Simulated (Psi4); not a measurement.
# TlI (SMILES [I][Tl]): MP3/def2-TZVPP (core potential)

Aim: the vertical singlet–triplet gap of TlI at MP3/def2-TZVPP (core potential), from 2 runs. 

The results are computed with Psi4 1.11.

2 further runs of the same task are left out: 2 set aside as unsound or not needed.

### 1 The system as given

TlI has 2 atoms, charge 0, and is taken as a singlet. As SMILES, `[I][Tl]`. The coordinates come from a PBE0-D4/def2-TZVP relaxation.

Bond lengths: I1–Tl2 2.841 Å.

### 2 The energy at MP3/def2-TZVPP (core potential)

The input, job.json:

```json
{
 "schema_name": "qcschema_input",
 "schema_version": 1,
 "molecule": {
  "schema_name": "qcschema_molecule",
  "schema_version": 2,
  "symbols": ["I", "Tl"],
  "geometry": [0.0, 0.0, -0.0158737, 0.0, 0.0, 5.35257366],
  "molecular_charge": 0,
  "molecular_multiplicity": 1,
  "fix_symmetry": "c1"
 },
 "driver": "energy",
 "model": {
  "method": "mp3",
  "basis": "def2-TZVPP"
 },
 "keywords": {
  "reference": "rhf",
  "puream": true,
  "e_convergence": 1e-09,
  "d_convergence": 1e-08,
  "scf_type": "pk",
  "num_frozen_docc": 8,
  "mp_type": "conv"
 }
}
```

The run is started by

```sh
$ psi4 --qcschema job.json -n 1 --memory 2200MB
```

stdout:

```text
[...]
    !!!  WARNING: ECP capability is in beta. Please check occupations closely.  !!!
[...]
  Running in c1 symmetry.
[...]
  Nuclear repulsion =   97.793638419880111
[...]
  Multiplicity = 1
[...]
  Nalpha       = 23
  Nbeta        = 23
[...]
    Number of basis functions: 100
[...]
   @RHF iter   1:  -468.07177859216421   -3.84198e+00   6.82463e-03 ADIIS/DIIS
[...]
   @RHF iter  12:  -468.26602389003858   -2.27374e-12   2.25313e-09 DIIS
[...]
    Orbital Energies [Eh]
    ---------------------
    Doubly Occupied:
       1A     -7.684742     2A     -5.677241     3A     -5.534375
       4A     -5.532101     5A     -5.532101     6A     -3.503940
       7A     -3.503940     8A     -3.498959     9A     -2.228963
      10A     -2.227714    11A     -2.227714    12A     -2.225192
      13A     -2.225192    14A     -0.889143    15A     -0.879484
      16A     -0.879484    17A     -0.874200    18A     -0.874200
      19A     -0.824639    20A     -0.498379    21A     -0.340256
      22A     -0.340256    23A     -0.323890
[...]
  @RHF Final Energy:  -468.26602389003858
   => Energetics <=
    Nuclear Repulsion Energy =             97.7936384198801107
    One-Electron Energy =               -1015.4671164918933073
    Two-Electron Energy =                 449.4074541819745718
    Total Energy =                       -468.2660238900385821
[...]
 Multipole Moments:
 ------------------------------------------------------------------------------------
     Multipole            Electronic (a.u.)      Nuclear  (a.u.)        Total (a.u.)
 ------------------------------------------------------------------------------------
 L = 1.  Multiply by 2.5417464519 to convert [e a0] to [Debye]
 Dipole X            :         -0.0000001            0.0000000           -0.0000001
 Dipole Y            :          0.0000000            0.0000000            0.0000000
 Dipole Z            :         41.7324856          -39.7825265            1.9499591
 Magnitude           :                                                    1.9499591
[...]
	SCS-MP2 Total Energy (a.u.)        :  -469.02238480314611
	SOS-MP2 Total Energy (a.u.)        :  -468.97258205674785
[...]
	SOS-PI-MP2 Total Energy (a.u.)     :  -469.02693268495631
[...]
	MP2 Total Energy (a.u.)            :  -469.12199029594279
[...]
	SCS-MP3 Total Energy (a.u.)        :  -469.00425048743443
[...]
	MP3 Total Energy (a.u.)            :  -469.04945303309609
[...]
```

The result, in JSON:

```text
{
 "driver": "energy",
 "model": {
  "method": "mp3",
  "basis": "def2-TZVPP"
 },
 "success": true,
 "return_result": -469.0494530330961,
 "properties": {
  "calcinfo_nbasis": 100,
  "calcinfo_nmo": 100,
  "calcinfo_nalpha": 23,
  "calcinfo_nbeta": 23,
  "calcinfo_natom": 2,
  "nuclear_repulsion_energy": 97.79363841988011,
  "return_energy": -469.0494530330961,
  "scf_one_electron_energy": -1015.4671164918933,
  "scf_two_electron_energy": 449.4074541819746,
  "scf_dipole_moment": [-6.028413256840256e-08, 4.01694767425083e-08, 1.9499591001343148],
  "scf_total_energy": -468.2660238900386,
  "scf_iterations": 12,
  "mp2_same_spin_correlation_energy": -0.31246012382012794,
  "mp2_opposite_spin_correlation_energy": -0.5435062820840728,
  "mp2_singles_energy": 0.0,
  "mp2_doubles_energy": -0.8559664059042007,
  "mp2_correlation_energy": -0.855966405904212,
  "mp2_total_energy": -469.1219902959428
 }
}
```

It took 16 s on 1 thread of AMD EPYC 7R43 (Zen 3), shared host; peak memory 0.79 GiB.

### 3 The triplet, same level

The input, input.in:

```
memory 2200 mb

molecule {
  0 3
  I
  Tl 1 2.84086
  symmetry c1
  no_reorient
  no_com
}

set globals {
  basis def2-TZVPP
  reference uhf
  puream true
  e_convergence 1e-09
  d_convergence 1e-08
  scf_type pk
  num_frozen_docc 8
  maxiter 100
  mp_type conv
}

energy_value, wavefunction = energy("mp3", return_wfn=True)
```

The run is started by

```sh
$ psi4 input.in input.out -n 1
```

input.out:

```text
[...]
    !!!  WARNING: ECP capability is in beta. Please check occupations closely.  !!!
[...]
  Running in c1 symmetry.
[...]
  Nuclear repulsion =   97.793638405887648
[...]
  Multiplicity = 3
[...]
  Nalpha       = 24
  Nbeta        = 22
[...]
    Number of basis functions: 100
[...]
   @UHF iter   1:  -467.96642303832425   -3.73804e+00   6.51232e-03 ADIIS/DIIS
[...]
   @UHF iter  18:  -468.15901959925617   -1.23350e-11   7.07322e-09 DIIS
[...]
   @S^2 Observed:                2.047957702E+00
[...]
    Orbital Energies [Eh]
    ---------------------
    Alpha Occupied:
       1A     -7.758046     2A     -5.669971     3A     -5.617928
       4A     -5.600053     5A     -5.599670     6A     -3.496297
       7A     -3.495823     8A     -3.490121     9A     -2.309645
      10A     -2.304606    11A     -2.304125    12A     -2.289323
      13A     -2.289318    14A     -0.933526    15A     -0.874530
      16A     -0.869242    17A     -0.866672    18A     -0.865334
      19A     -0.860968    20A     -0.546886    21A     -0.405974
      22A     -0.403079    23A     -0.399256    24A     -0.205412
    Alpha Virtual:
      25A      0.009399    26A      0.049590    27A      0.127564
[...]
  @UHF Final Energy:  -468.15901959925617
   => Energetics <=
    Nuclear Repulsion Energy =             97.7936384058876484
    One-Electron Energy =               -1013.8991223727484794
    Two-Electron Energy =                 447.9464643676046194
    Total Energy =                       -468.1590195992561689
  UHF NO Occupations:
  HONO-2 :   22  A 1.9797412
  HONO-1 :   23  A 1.0000000
[...]
 Multipole Moments:
 ------------------------------------------------------------------------------------
     Multipole            Electronic (a.u.)      Nuclear  (a.u.)        Total (a.u.)
 ------------------------------------------------------------------------------------
 L = 1.  Multiply by 2.5417464519 to convert [e a0] to [Debye]
 Dipole X            :          0.0000011            0.0000000            0.0000011
 Dipole Y            :         -0.0000002            0.0000000           -0.0000002
 Dipole Z            :         40.0595228          -39.7825265            0.2769962
 Magnitude           :                                                    0.2769962
[...]
	SCS-MP2 Total Energy (a.u.)        :  -468.88511747302476
	SOS-MP2 Total Energy (a.u.)        :  -468.83530092516747
[...]
	SOS-PI-MP2 Total Energy (a.u.)     :  -468.88732256562218
[...]
	MP2 Total Energy (a.u.)            :  -468.98475056873934
[...]
	SCS-MP3 Total Energy (a.u.)        :  -468.86900219767631
[...]
	MP3 Total Energy (a.u.)            :  -468.92028946734564
[...]
```

Wall time 32 s (1 thread of AMD EPYC 7R43 (Zen 3), shared host); peak memory 0.81 GiB.

### 4 Summary of results

Level: MP3/def2-TZVPP (core potential), 8 core orbitals frozen.

| quantity | value |
| --- | --- |
| singlet: total energy | -469.04945 Eh |
| singlet: HOMO energy (Hartree–Fock orbitals) | -8.81 eV |
| singlet: LUMO energy (Hartree–Fock orbitals) | 0.29 eV |
| singlet: HOMO–LUMO gap (Hartree–Fock orbitals) | 9.10 eV |
| singlet: correlation energy (8 core orbitals frozen) | -783.4 mEh |
| triplet: total energy | -468.92029 Eh |
| triplet: HOMO energy (Hartree–Fock orbitals) (highest over α and β) | -5.59 eV |
| triplet: LUMO energy (Hartree–Fock orbitals) (lowest over α and β) | -2.04 eV |
| triplet: correlation energy (8 core orbitals frozen) | -761.3 mEh |
| triplet: ⟨S²⟩ of the reference determinant | 2.048 |
| vertical energy of the triplet above the singlet | 3.515 eV |

At this shape the triplet lies 3.51 eV (81 kcal/mol) above the singlet.
